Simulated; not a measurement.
# BeZnTeO: from a guess to a relaxed structure

Where does this trial cell of BeZnTeO go when cell and atoms are let free?

Method: DFT PBE, scalar-relativistic, plane waves, PAW.

## 1. The structure to begin with

The structure is trigonal, space group P3m1 (No. 156). The conventional cell has a = 4.050 Å, b = 4.050 Å, c = 4.877 Å, α = 90.00°, β = 90.00°, γ = 120.00°. Around Be (site symmetry 3m) lie 3 O at 2.41 Å. Around Zn (site symmetry 3m) lie 3 Te at 2.39 Å. Te (site symmetry 3m) has 1 O at 1.62 Å as nearest neighbours. O (site symmetry 3m) has 1 Te at 1.62 Å as nearest neighbours.

As a file:

```xyz
4
Lattice="4.0505 0.0000 0.0000 -2.0252 3.5078 0.0000 0.0000 0.0000 4.8770" Properties=species:S:1:pos:R:3 pbc="T T T"
Be    0.0000    2.3385    0.0000
Zn    2.0252    1.1693    2.1766
Te    0.0000    0.0000    2.6853
O     0.0000    0.0000    4.3064
```

A structure generator made this guess: species swapped into a database cell of BaGaGeH (P3m1, No. 156), with Be on the Ba sites, Te on the Ga sites, Zn on the Ge sites and O on the H sites. Lengths come from tabulated atomic sizes and are only a guess.

## 2. A first look at the guess

Input file input.yaml:

```yaml
crystal:
  lattice:
    - [4.05047471, 0.0, 0.0]
    - [-2.02523735, 3.507814, 0.0]
    - [0.0, 0.0, 4.87699282]
  atoms:
    - { symbol: Be, position: [0.33333333, 0.66666667, 0.0] }
    - { symbol: Zn, position: [0.66666667, 0.33333333, 0.4463] }
    - { symbol: Te, position: [0.0, 0.0, 0.55059999] }
    - { symbol: O, position: [0.0, 0.0, 0.88300002] }
basis:
  ecutwfc: 420
kpoints:
  mp_grid: { grid: [6, 6, 4] }
hamiltonian:
  xc: pbe
scf:
  occupations: { method: gaussian, width: 0.1 }
  lower_state_search: "off"
output:
  forces: true
  stress: true
  eigenvalues: true
```

Run with:

```sh
dft run input.yaml --threads 1 --pin off --max-ram 2560MiB --backend cpu --events-out ev --progress --plain --runs-dir out
```

The log of the run (excerpt; [...] marks lines left out):

```text
[...]
SCF converged after 9 iterations
Free energy (F): -10952.159643 eV
[...]
E sigma→0 (E₀):  -10952.153899 eV
Entropy (-TS):   -0.011488 eV (-2.872 meV/atom)
Fermi energy:    8.871728 eV
[...]
--- Forces (eV/Å), atoms counted from 1 ---
  atom   1  Be     0.00000000     0.00000000     0.18381274
  atom   2  Zn    -0.00000000     0.00000000    -1.70246855
  atom   3  Te    -0.00000000     0.00000000   -15.96899554
  atom   4  O      0.00000000    -0.00000000    17.48752222
[...]
--- Stress (GPa, compression-positive) ---
       12.424546      -0.000000       0.000000
       -0.000000      12.424546      -0.000000
        0.000000      -0.000000      67.778608
  P = ⅓ Tr σ = 30.8759 GPa (308.759 kbar)
--- Band table (eV; the first three rows and the last of 24) ---
  k-point 0: bands = ["-29.7884", "-29.3662", "-29.3662", "-29.2969", "-29.2969", "-12.6816", "-3.5777", "0.1764", "0.1764", "0.7684", "0.7684", "0.8651", "1.3865", "3.2545", "3.2545", "7.2090", "8.4754", "8.4754", "8.5953", "11.3842", "11.3842", "11.5419"]
[...]
```

It took 7.2 s on 1 thread of Intel Xeon at 2.70GHz, shared host; peak memory 0.4 GiB.

The probe gives pressure 30.9 GPa, largest force 17.49 eV/Å, gap on this mesh none (metal). A cheap, loose relaxation comes first.

[end of part 1 of 3]
